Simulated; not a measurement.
# LuBr3: one candidate of a structure search, part 2 of 4

Aim: relax a trial structure of LuBr3 and see where it ends.

DFT PBE, scalar-relativistic, plane waves, PAW. Earlier steps stand in the parts before.

## 3. A loose first relaxation

The input, input.yaml:

```yaml
crystal:
  lattice:
    - [4.78188228, 0.0, 0.0]
    - [-2.39094114, 4.14123153, 0.0]
    - [0.0, 0.0, 7.84059353]
  atoms:
    - { symbol: Lu, position: [0.0, 0.0, 0.91794279] }
    - { symbol: Br, position: [0.33333333, 0.66666667, 0.60843854] }
    - { symbol: Br, position: [0.66666667, 0.33333333, 0.60843854] }
    - { symbol: Br, position: [0.0, 0.0, 0.65346921] }
basis:
  ecutwfc: 420
kpoints:
  mp_grid: { grid: [6, 6, 2] }
hamiltonian:
  xc: pbe
scf:
  occupations: { method: gaussian, width: 0.1 }
  lower_state_search: "off"
output:
  forces: true
  stress: true
  eigenvalues: true
relax:
  adjacent_minimum: "off"
  f_tol: 0.04
  max_steps: 70
  cell: { stress_tol: 0.4 }
```

On the command line:

```console
$ dft run input.yaml --threads 1 --pin off --max-ram 2560MiB --backend cpu --events-out ev --progress --plain --runs-dir out
```

Output:

```text
Warning: RAYON_NUM_THREADS=1 ignored (pool sized by the plan → 1); use --threads N
Engine: dft, aarch64-unknown-linux-gnu
Pseudopotentials: kind: paw
Pseudopotential: Lu, paw, valence charge 25, recommended cutoff 420 eV (normal), Lu.paw
Pseudopotential: Br, paw, valence charge 7, recommended cutoff 420 eV (normal), Br.paw
Functional definition: PBE
  parameter kappa = 0.804
  parameter beta = 0.06672455060314922
  exchange = pbe_x(kappa = kappa, mu = beta*pi^2/3)
  correlation = pbe_c(beta = beta)
Crystal: 4 atoms, lattice volume = 155.266 Å³
Basis set: ecut = 420 eV, 3009 PW (Γ), exchange–correlation on 64×64×108 points (8 copies of the dense FFT grid, shifted against one another)
Bands: 28, of which v1, the nominal top of the filled ones, is band 23 counted from 1 (22 counted from 0)
Symmetry: 12 space group operations
Space group: P6mm (ITA 183), of the structure as read, at distance tolerance 5.4e-5 Å
k-points: 14 of 72
Non-local potential: Lu, projectors of the file, l = 0: 3, l = 1: 2, l = 2: 2, l = 3: 3
Non-local potential: Br, projectors of the file, l = 0: 2, l = 1: 2, l = 2: 2
PAW form: soft (Blöchl's): semilocal exchange-correlation on the pseudo side does not see the compensation charge
PAW one-centre angular grid: Lu, 590 points (default); XC on 64 Gauss nodes
PAW one-centre angular grid: Br, 110 points (default); XC on 64 Gauss nodes
Initial density: superposition of atomic densities (neutral atoms: chi_scale 0, normalization atom), corrected by the library's trained network
Initial wavefunctions: pseudopotential atomic-orbital guess
Functional: x = pbe(κ = 0.804, μ = 0.2195149727645171), c = pbe(β = 0.06672455060314922)
SCF iter   1: F=—  HF=-23076.655417 eV  |F-HF|=—  |Δ(HF+E_count)|=         —  Δρ=6.55e-3  dr2=1.06e-1  ethr=1.77e-3  ⟨swp⟩=7.2  Hψ=2222  notcnv=0
preconditioner: auto → LDOS  [metal: Δε(μ)=0.032 eV  Ē_g=8.217 eV  σ=0.100 eV  W_gap=0.18  n_scr=34 (ndim 8)  ℏωp=18.4 eV  f_vac=0.273  D(μ)=5.15/eV (n_scr^D=36)  β→1.0]
SCF iter   2: F=—  HF=-23076.674293 eV  |F-HF|=—  |Δ(HF+E_count)|=   1.89e-2  Δρ=4.76e-3  dr2=6.53e-2  ethr=2.31e-4  ⟨swp⟩=4.4  Hψ=1076  notcnv=0  defer=4
SCF iter   3: F=—  HF=-23076.668241 eV  |F-HF|=—  |Δ(HF+E_count)|=   6.05e-3  Δρ=2.62e-3  dr2=1.24e-2  ethr=1.42e-4  ⟨swp⟩=3.6  Hψ=1016  notcnv=0  defer=4
SCF iter   4: F=—  HF=-23076.664784 eV  |F-HF|=—  |Δ(HF+E_count)|=   3.46e-3  Δρ=1.07e-3  dr2=2.13e-3  ethr=2.71e-5  ⟨swp⟩=3.0  Hψ=947  notcnv=0  defer=4
SCF iter   5: F=—  HF=-23076.664669 eV  |F-HF|=—  |Δ(HF+E_count)|=   1.16e-4  Δρ=3.64e-4  dr2=5.35e-4  ethr=4.64e-6  ⟨swp⟩=3.0  Hψ=853  notcnv=0  defer=4
SCF iter   6: F=—  HF=-23076.664812 eV  |F-HF|=—  |Δ(HF+E_count)|=   1.43e-4  Δρ=1.53e-4  dr2=9.55e-5  ethr=1.16e-6  ⟨swp⟩=2.2  Hψ=577  notcnv=0  defer=4
SCF iter   7: F=—  HF=-23076.664811 eV  |F-HF|=—  |Δ(HF+E_count)|=   6.82e-7  Δρ=4.71e-5  dr2=1.01e-5  ethr=2.08e-7  ⟨swp⟩=2.2  Hψ=674  notcnv=0  defer=4
SCF iter   8: F=—  HF=-23076.664813 eV  |F-HF|=—  |Δ(HF+E_count)|=   1.72e-6  Δρ=1.42e-5  dr2=5.11e-7  ethr=2.19e-8  ⟨swp⟩=2.1  Hψ=667  notcnv=0  defer=4
SCF iter   9: F=—  HF=-23076.664813 eV  |F-HF|=—  |Δ(HF+E_count)|=   7.63e-8  Δρ=6.06e-6  dr2=1.82e-7  ethr=2.17e-10  ⟨swp⟩=11.6  Hψ=2956  notcnv=0
SCF iter  10: F=-23076.664813 eV  HF=-23076.664813 eV  |F-HF|=1.86e-8  |Δ(HF+E_count)|=   2.93e-8  Δρ=3.03e-6  dr2=3.47e-8  ethr=2.17e-10  ⟨swp⟩=5.8  Hψ=1760  notcnv=0
SCF 1 converged in 10 iterations: F = -23076.664813 eV  dr2 = 3.47e-8
relax step   1: F+E_penalty+E_count = -23076.66481289 eV  Δ(F+E_penalty+E_count) = +0.000e0 eV  max|allowed force component| = 1.100e1 eV/Å  Δτ_max = 0.0000 Å  P = +18.639 GPa  Ω = 155.266 Å³  (10 SCF iters, dr2 threshold 1.00e-7 eV, accepted)
Crystal: 4 atoms, lattice volume = 166.060 Å³
Basis set: ecut = 420 eV, 3273 PW (Γ), exchange–correlation on 64×64×108 points (8 copies of the dense FFT grid, shifted against one another)
Initial density: handed on by an earlier stage of this run
Initial wavefunctions: those handed on with the density
iter 1 solved again at ethr=1.67e-3 eV; its pass at ethr=3.10e-3 eV (dr2=7.70e-1 eV) is discarded
SCF iter   1: F=—  HF=-23079.483220 eV  |F-HF|=—  |Δ(HF+E_count)|=         —  Δρ=1.47e-2  dr2=7.68e-1  ethr=1.67e-3  ⟨swp⟩=1.5  Hψ=2778  notcnv=0
preconditioner: auto → LDOS  [metal: Δε(μ)=0.022 eV  Ē_g=7.900 eV  σ=0.100 eV  W_gap=0.12  n_scr=34 (ndim 8)  ℏωp=17.8 eV  f_vac=0.245  D(μ)=5.66/eV (n_scr^D=36)  β→1.0]
SCF iter   2: F=—  HF=-23079.382166 eV  |F-HF|=—  |Δ(HF+E_count)|=   1.01e-1  Δρ=1.06e-2  dr2=4.58e-1  ethr=1.67e-3  ⟨swp⟩=5.2  Hψ=1217  notcnv=0  defer=3
SCF iter   3: F=—  HF=-23079.276081 eV  |F-HF|=—  |Δ(HF+E_count)|=   1.06e-1  Δρ=4.02e-3  dr2=3.72e-2  ethr=9.95e-4  ⟨swp⟩=4.4  Hψ=1058  notcnv=0  defer=6
SCF iter   4: F=—  HF=-23079.258638 eV  |F-HF|=—  |Δ(HF+E_count)|=   1.74e-2  Δρ=1.05e-3  dr2=2.73e-3  ethr=8.08e-5  ⟨swp⟩=3.4  Hψ=1208  notcnv=0  defer=7
SCF iter   5: F=—  HF=-23079.258598 eV  |F-HF|=—  |Δ(HF+E_count)|=   3.99e-5  Δρ=4.57e-4  dr2=5.23e-4  ethr=5.94e-6  ⟨swp⟩=2.6  Hψ=842  notcnv=0  defer=7
SCF iter   6: F=—  HF=-23079.258437 eV  |F-HF|=—  |Δ(HF+E_count)|=   1.61e-4  Δρ=1.39e-4  dr2=7.74e-5  ethr=1.14e-6  ⟨swp⟩=3.4  Hψ=876  notcnv=0  defer=7
SCF iter   7: F=—  HF=-23079.258461 eV  |F-HF|=—  |Δ(HF+E_count)|=   2.34e-5  Δρ=4.25e-5  dr2=5.64e-6  ethr=1.68e-7  ⟨swp⟩=2.2  Hψ=649  notcnv=0  defer=7
SCF iter   8: F=—  HF=-23079.258462 eV  |F-HF|=—  |Δ(HF+E_count)|=   1.54e-6  Δρ=1.46e-5  dr2=5.88e-7  ethr=1.23e-8  ⟨swp⟩=2.3  Hψ=687  notcnv=0  defer=7
SCF iter   9: F=-23079.258462 eV  HF=-23079.258462 eV  |F-HF|=6.81e-8  |Δ(HF+E_count)|=   1.19e-7  Δρ=5.02e-6  dr2=8.95e-8  ethr=8.70e-10  ⟨swp⟩=12.1  Hψ=2815  notcnv=0
SCF 2 converged in 9 iterations: F = -23079.258462 eV  dr2 = 8.95e-8
relax step   2: F+E_penalty+E_count = -23079.25846237 eV  Δ(F+E_penalty+E_count) = -2.594e0 eV  max|allowed force component| = 1.116e0 eV/Å  Δτ_max = 0.1949 Å  P = +7.477 GPa  Ω = 166.060 Å³  energy of the carried Pulay correction = -1.949e-3 eV  (9 SCF iters, dr2 threshold 4.00e-7 eV, accepted)
Crystal: 4 atoms, lattice volume = 182.435 Å³
Basis set: ecut = 420 eV, 3561 PW (Γ), exchange–correlation on 64×64×108 points (8 copies of the dense FFT grid, shifted against one another)
SCF iter   1: F=—  HF=-23080.294480 eV  |F-HF|=—  |Δ(HF+E_count)|=         —  Δρ=1.13e-2  dr2=1.43e0  ethr=3.10e-3  ⟨swp⟩=9.6  Hψ=2705  notcnv=0
preconditioner: auto → LDOS  [insulator: Δε(μ)=0.229 eV  Ē_g=7.941 eV  σ=0.100 eV  W_gap=0.55  n_scr=34 (ndim 8)  ℏωp=16.9 eV  f_vac=0.263  D(μ)=5.72/eV (n_scr^D=36)  ε∞_Penn≈5.6  β→1.0]
SCF iter   2: F=—  HF=-23080.179791 eV  |F-HF|=—  |Δ(HF+E_count)|=   1.15e-1  Δρ=3.50e-3  dr2=5.65e-2  ethr=3.10e-3  ⟨swp⟩=3.0  Hψ=641  notcnv=0  defer=7
SCF iter   3: F=—  HF=-23080.186266 eV  |F-HF|=—  |Δ(HF+E_count)|=   6.48e-3  Δρ=3.80e-3  dr2=3.32e-2  ethr=1.23e-4  ⟨swp⟩=3.6  Hψ=1140  notcnv=0  defer=7
SCF iter   4: F=—  HF=-23080.175908 eV  |F-HF|=—  |Δ(HF+E_count)|=   1.04e-2  Δρ=7.28e-4  dr2=1.44e-3  ethr=7.22e-5  ⟨swp⟩=3.1  Hψ=1053  notcnv=0  defer=7
SCF iter   5: F=—  HF=-23080.175856 eV  |F-HF|=—  |Δ(HF+E_count)|=   5.24e-5  Δρ=3.37e-4  dr2=3.22e-4  ethr=3.13e-6  ⟨swp⟩=3.0  Hψ=1023  notcnv=0  defer=6
SCF iter   6: F=—  HF=-23080.175730 eV  |F-HF|=—  |Δ(HF+E_count)|=   1.26e-4  Δρ=1.82e-4  dr2=1.23e-4  ethr=7.01e-7  ⟨swp⟩=3.0  Hψ=958  notcnv=0  defer=6
SCF iter   7: F=—  HF=-23080.175756 eV  |F-HF|=—  |Δ(HF+E_count)|=   2.67e-5  Δρ=7.47e-5  dr2=2.67e-5  ethr=2.67e-7  ⟨swp⟩=3.1  Hψ=914  notcnv=0  defer=6
SCF iter   8: F=—  HF=-23080.175758 eV  |F-HF|=—  |Δ(HF+E_count)|=   1.34e-6  Δρ=4.02e-5  dr2=6.08e-6  ethr=5.81e-8  ⟨swp⟩=2.0  Hψ=615  notcnv=0  defer=6
SCF iter   9: F=—  HF=-23080.175757 eV  |F-HF|=—  |Δ(HF+E_count)|=   3.55e-7  Δρ=1.39e-5  dr2=9.41e-7  ethr=1.32e-8  ⟨swp⟩=2.6  Hψ=828  notcnv=0  defer=6
iter 10 did not close the SCF: its close was put off until two iterations running show no level that it waits for move by more than its bar (scf_convergence_deferred on its scf_iter line)
SCF iter  10: F=-23080.175757 eV  HF=-23080.175757 eV  |F-HF|=2.67e-8  |Δ(HF+E_count)|=   8.73e-8  Δρ=5.25e-6  dr2=5.36e-8  ethr=8.70e-10  ⟨swp⟩=13.2  Hψ=2914  notcnv=0
iter 11 did not close the SCF: its close was put off until two iterations running show no level that it waits for move by more than its bar (scf_convergence_deferred on its scf_iter line)
SCF iter  11: F=-23080.175757 eV  HF=-23080.175757 eV  |F-HF|=1.88e-9  |Δ(HF+E_count)|=   2.61e-9  Δρ=1.34e-6  dr2=6.08e-9  ethr=1.17e-10  ⟨swp⟩=4.6  Hψ=2196  notcnv=0
SCF iter  12: F=-23080.175757 eV  HF=-23080.175757 eV  |F-HF|=2.98e-10  |Δ(HF+E_count)|=   1.95e-9  Δρ=6.07e-7  dr2=5.72e-10  ethr=1.32e-11  ⟨swp⟩=4.1  Hψ=1836  notcnv=0
the search or the solves at the SCF's close seem to have found levels that the self-consistency loop had missed (the run counts 1). By its estimate they hold under 1e-12 electrons; where the run keeps them, the occupations were computed again with them
SCF 3 converged in 12 iterations: F = -23080.175757 eV  dr2 = 5.72e-10
relax step   3: F+E_penalty+E_count = -23080.17575726 eV  Δ(F+E_penalty+E_count) = -9.173e-1 eV  max|allowed force component| = 6.167e-1 eV/Å  Δτ_max = 0.1398 Å  P = +3.631 GPa  Ω = 182.435 Å³  energy of the carried Pulay correction = -4.670e-3 eV  (12 SCF iters, dr2 threshold 4.00e-7 eV, accepted)
[... from here on, the SCF cycles and remarks between the steps are left out ...]
relax step   4: F+E_penalty+E_count = -23080.93135763 eV  Δ(F+E_penalty+E_count) = -7.556e-1 eV  max|allowed force component| = 1.261e0 eV/Å  Δτ_max = 0.1952 Å  P = +1.487 GPa  Ω = 194.061 Å³  energy of the carried Pulay correction = -6.449e-3 eV  (10 SCF iters, dr2 threshold 4.00e-7 eV, accepted)
relax step   5: F+E_penalty+E_count = -23081.99912493 eV  Δ(F+E_penalty+E_count) = -1.068e0 eV  max|allowed force component| = 2.847e0 eV/Å  Δτ_max = 0.1960 Å  P = +0.017 GPa  Ω = 201.712 Å³  energy of the carried Pulay correction = -7.557e-3 eV  (11 SCF iters, dr2 threshold 4.00e-7 eV, accepted)
relax step   6: F+E_penalty+E_count = -23083.71536816 eV  Δ(F+E_penalty+E_count) = -1.716e0 eV  max|allowed force component| = 3.527e0 eV/Å  Δτ_max = 0.1945 Å  P = -1.024 GPa  Ω = 205.558 Å³  energy of the carried Pulay correction = -8.097e-3 eV  (11 SCF iters, dr2 threshold 4.00e-7 eV, accepted)
relax step   7: F+E_penalty+E_count = -23085.17255987 eV  Δ(F+E_penalty+E_count) = -1.457e0 eV  max|allowed force component| = 2.242e0 eV/Å  Δτ_max = 0.1948 Å  P = -1.553 GPa  Ω = 206.967 Å³  energy of the carried Pulay correction = -8.292e-3 eV  (9 SCF iters, dr2 threshold 4.00e-7 eV, accepted)
relax step   8: F+E_penalty+E_count = -23086.21517850 eV  Δ(F+E_penalty+E_count) = -1.043e0 eV  max|allowed force component| = 1.332e0 eV/Å  Δτ_max = 0.1996 Å  P = -1.384 GPa  Ω = 205.008 Å³  energy of the carried Pulay correction = -8.020e-3 eV  (9 SCF iters, dr2 threshold 4.00e-7 eV, accepted)
relax step   9: F+E_penalty+E_count = -23086.98029999 eV  Δ(F+E_penalty+E_count) = -7.651e-1 eV  max|allowed force component| = 1.046e0 eV/Å  Δτ_max = 0.1950 Å  P = -1.159 GPa  Ω = 201.496 Å³  energy of the carried Pulay correction = -7.526e-3 eV  (8 SCF iters, dr2 threshold 4.00e-7 eV, accepted)
relax step  10: F+E_penalty+E_count = -23087.45613141 eV  Δ(F+E_penalty+E_count) = -4.758e-1 eV  max|allowed force component| = 4.169e-1 eV/Å  Δτ_max = 0.2000 Å  P = -0.649 GPa  Ω = 191.838 Å³  energy of the carried Pulay correction = -6.118e-3 eV  (8 SCF iters, dr2 threshold 4.00e-7 eV, accepted)
relax step  11: F+E_penalty+E_count = -23087.56506167 eV  Δ(F+E_penalty+E_count) = -1.089e-1 eV  max|allowed force component| = 3.162e-2 eV/Å  Δτ_max = 0.1988 Å  P = -0.095 GPa  Ω = 180.037 Å³  energy of the carried Pulay correction = -4.288e-3 eV  (9 SCF iters, dr2 threshold 4.00e-7 eV, accepted)
Basis set: ecut = 420 eV, 3523 PW (Γ), exchange–correlation on 72×72×108 points (8 copies of the dense FFT grid, shifted against one another)
Initial wavefunctions: pseudopotential atomic-orbital guess (no wavefunctions were taken with the density)
iter 1 solved again at ethr=1.05e-7 eV; its pass at ethr=3.10e-3 eV (dr2=4.81e-5 eV) is discarded
SCF iter   1: F=—  HF=-23087.568092 eV  |F-HF|=—  |Δ(HF+E_count)|=         —  Δρ=1.90e-4  dr2=7.23e-6  ethr=1.05e-7  ⟨swp⟩=4.3  Hψ=3276  notcnv=0
preconditioner: auto → Resta (q_TF=auto, 2.173 Å⁻¹)  ε∞=4.5  [insulator: Δε(μ)=2.506 eV  Ē_g=9.137 eV  σ=0.100 eV  W_gap=1.00  n_scr=34 (ndim 8)  ℏωp=17.1 eV  f_vac=0.350  D(μ)=0.00/eV (n_scr^D=0)  ε∞_Penn≈4.5]
SCF iter   2: F=—  HF=-23087.568496 eV  |F-HF|=—  |Δ(HF+E_count)|=   4.04e-4  Δρ=1.04e-4  dr2=4.27e-6  ethr=1.57e-8  ⟨swp⟩=2.8  Hψ=780  notcnv=0
SCF iter   3: F=—  HF=-23087.568710 eV  |F-HF|=—  |Δ(HF+E_count)|=   2.14e-4  Δρ=7.25e-5  dr2=1.11e-6  ethr=9.28e-9  ⟨swp⟩=2.1  Hψ=678  notcnv=0
SCF iter   4: F=—  HF=-23087.568784 eV  |F-HF|=—  |Δ(HF+E_count)|=   7.36e-5  Δρ=1.03e-5  dr2=3.10e-8  ethr=2.42e-9  ⟨swp⟩=2.0  Hψ=714  notcnv=0
SCF iter   5: F=—  HF=-23087.568785 eV  |F-HF|=—  |Δ(HF+E_count)|=   7.99e-7  Δρ=1.17e-6  dr2=1.46e-9  ethr=5.57e-12  ⟨swp⟩=4.6  Hψ=2027  notcnv=0
SCF iter   6: F=-23087.568785 eV  HF=-23087.568785 eV  |F-HF|=2.47e-10  |Δ(HF+E_count)|=   3.57e-9  Δρ=2.68e-7  dr2=1.90e-10  ethr=3.17e-12  ⟨swp⟩=4.9  Hψ=1436  notcnv=0
SCF 12 converged in 6 iterations: F = -23087.568785 eV  dr2 = 1.90e-10
relax step  12: F+E_penalty+E_count = -23087.56878473 eV  Δ(F+E_penalty+E_count) = -3.723e-3 eV  max|allowed force component| = 3.219e-2 eV/Å  Δτ_max = 0.0000 Å  P = -0.085 GPa  Ω = 180.037 Å³  stress off target by 3.76e-1 GPa  SCF on the basis re-selected at this cell (its energy is not comparable with the rows above)  (6 SCF iters)
basis re-selected at this cell: Δ(F+E_penalty+E_count) = -3.723e-3 eV, ΔP = +0.010 GPa vs the last step (what re-selecting the basis moved, of the pressure what is left beyond the Pulay correction that the steps carried, after the strain that the cell walked since its last selection, with what the two solves' SCF thresholds leave and, on support functions, any second-order correction that the steps lacked; it is no measure of the basis error at this ecutwfc). The dense FFT grid was sized anew with the basis: this SCF ran on 36×36×54 points, the steps before it on 32×32×54, so part of this shift can come from that change (see relax.cell in the input reference). This SCF's stress stands 3.76e-1 GPa from its target on what of the cell is left free (relax.cell.stress_tol is 4.00e-1 GPa) and its largest allowed force component is 3.22e-2 eV/Å (relax.f_tol is 4.00e-2 eV/Å): within both
SCF converged after 6 iterations
Free energy (F): -23087.568785 eV
Harris-Foulkes:  -23087.568785 eV  (|F-HF|=2.47e-10)
Internal energy: -23087.568785 eV  (E = F + TS)
E sigma→0 (E₀):  -23087.568785 eV
Fermi energy:    3.060399 eV
--- Per-component energies (eV) ---
  E_band       = -394.818783
  E_kinetic    = 814.684467
  E_local      = -11759.613465  (includes V_loc(G=0)·N_el)
  E_nonlocal   = 788.071971
  E_hartree    = 5004.447341
  E_xc         = -1010.479302
  E_vxc        = -567.321514  (∫ρ·V_xc dr)
  E_paw        = -14113.270061  (= ΣΔE_a)
  E_vpaw       = 320.464870  (= ΣTr[D̂ρ^β])
  E_aug_tail   = 0.000036  (compensation charges beyond the density's cutoff)
  E_ewald      = -2811.409771
  E_smearing   = -0.000000  (= −TS)
  E_closure    = 0.000000  (closes the sum)
  Σ components = -23087.568785   (vs F -23087.568785, Δ=0.00e0)
--- Forces (eV/Å), atoms counted from 1 ---
  atom   1  Lu     0.00000000    -0.00000000     0.02732658
  atom   2  Br     0.00000000    -0.00000000    -0.02976072
  atom   3  Br    -0.00000000     0.00000000    -0.02976072
  atom   4  Br     0.00000000    -0.00000000     0.03218837
  max |Σ_I F_I| component: 6.48e-6 eV/Å
--- Stress (GPa, compression-positive) ---
        0.060720      -0.000000      -0.000000
        0.000000       0.060720      -0.000000
       -0.000000      -0.000000      -0.376455
  P = ⅓ Tr σ = -0.0850 GPa (-0.850 kbar)
--- Band table (eV; the first three rows and the last of 14) ---
  k-point 0: bands = ["-54.7204", "-25.4413", "-25.3296", "-25.3296", "-13.4645", "-11.8596", "-11.7030", "-3.4460", "-3.4302", "-3.4302", "-3.4228", "-3.4228", "-3.3842", "-3.3777", "-2.6968", "-2.6968", "-1.4055", "-0.6313", "0.1698", "0.1698", "0.4033", "0.4033", "0.6648", "4.3108", "5.3588", "5.3588", "5.8940", "6.8796"]
  k-point 1: bands = ["-54.7204", "-25.4413", "-25.3297", "-25.3297", "-13.4640", "-11.8589", "-11.7030", "-3.4458", "-3.4301", "-3.4301", "-3.4228", "-3.4228", "-3.3842", "-3.3777", "-2.6966", "-2.6966", "-1.3282", "-0.8232", "0.1897", "0.1897", "0.3748", "0.3748", "0.6631", "4.7330", "5.4321", "5.4321", "6.4009", "6.8687"]
  k-point 2: bands = ["-54.7204", "-25.4412", "-25.3319", "-25.3300", "-13.3614", "-11.8579", "-11.8370", "-3.4472", "-3.4383", "-3.4346", "-3.4193", "-3.4184", "-3.3911", "-3.3893", "-2.6868", "-2.4339", "-1.3470", "-0.6804", "-0.1093", "0.2179", "0.2776", "0.4207", "0.5360", "4.7988", "5.1843", "5.2802", "6.2783", "6.8397"]
  k-point 13: bands = ["-54.7203", "-25.4408", "-25.3356", "-25.3356", "-12.6321", "-12.6321", "-11.8513", "-3.6290", "-3.4304", "-3.4304", "-3.4252", "-3.4104", "-3.4104", "-3.4058", "-3.2826", "-0.9231", "-0.9231", "-0.7456", "-0.6824", "-0.6824", "0.4167", "0.4167", "1.8045", "5.1930", "5.1930", "5.4081", "5.6492", "5.6492"]
--- Relaxed structure (11 steps of the walk, 11 accepted, 1 SCFs on fresh bases) ---
  F+E_penalty+E_count = -23087.56878473 eV   max|allowed force component| = 3.219e-2 eV/Å   (the final SCF, on the basis selected at the relaxed cell)
  cell:  # Å, volume = 180.0367 Å³
    - [5.229623605082258, 1.0509373415725868e-32, -2.2846463947230145e-34]
    - [-2.614811802541129, 4.528986894231995, 2.735826726591576e-33]
    - [1.8730055130053152e-33, 4.495213231212756e-33, 7.601328506708371]
  atoms:
    - { symbol: Lu, position: [-1.5833972742515156e-34, -2.0927795715988843e-34, 0.7531057357293631] }
    - { symbol: Br, position: [0.33333333333333326, 0.6666666666666665, 0.8070774542723141] }
    - { symbol: Br, position: [0.6666666666666666, 0.33333333333333326, 0.8070774542723141] }
    - { symbol: Br, position: [-6.532730202075674e-35, -2.325310635109879e-35, 0.42102843572600857] }
```

Wall time 1.9 min (1 thread of Arm Neoverse V2, shared host); peak memory 0.46 GiB.

Step by step:

| step | E - E(step 1) (eV/cell) | largest force component (eV/Å) | pressure (GPa) | volume (Å³) |
| --- | --- | --- | --- | --- |
| 1 | 0.0000 | 10.9999 | 18.64 | 155.27 |
| 2 | -2.5936 | 1.1155 | 7.48 | 166.06 |
| 3 | -3.5109 | 0.6167 | 3.63 | 182.43 |
| 4 | -4.2665 | 1.2607 | 1.49 | 194.06 |
| 5 | -5.3343 | 2.8465 | 0.02 | 201.71 |
| 6 | -7.0506 | 3.5272 | -1.02 | 205.56 |
| 7 | -8.5077 | 2.2425 | -1.55 | 206.97 |
| 8 | -9.5504 | 1.3319 | -1.38 | 205.01 |
| 9 | -10.3155 | 1.0457 | -1.16 | 201.50 |
| 10 | -10.7913 | 0.4169 | -0.65 | 191.84 |
| 11 | -10.9002 | 0.0316 | -0.09 | 180.04 |
| 12 | -10.9040 | 0.0322 | -0.09 | 180.04 |

Step 1 is the start. Step 12 repeats the geometry before it on a plane-wave basis chosen anew for that cell, so its energy need not be comparable with the rows above.

|  | before | after | change |
| --- | --- | --- | --- |
| a (Å) | 4.782 | 5.230 | +9.4 % |
| b (Å) | 4.782 | 5.230 | +9.4 % |
| c (Å) | 7.841 | 7.601 | -3.1 % |
| volume (Å³/atom) | 38.82 | 45.01 | +16.0 % |
| shortest distance (Å) | 2.074 | 2.524 | +21.7 % |
| space group (0.01 Å) | P6mm | P6mm | same |


Forces and stress were held to the start's 12 operations: a distortion of lower symmetry was not tested.

(Part 2 of 4 ends here.)
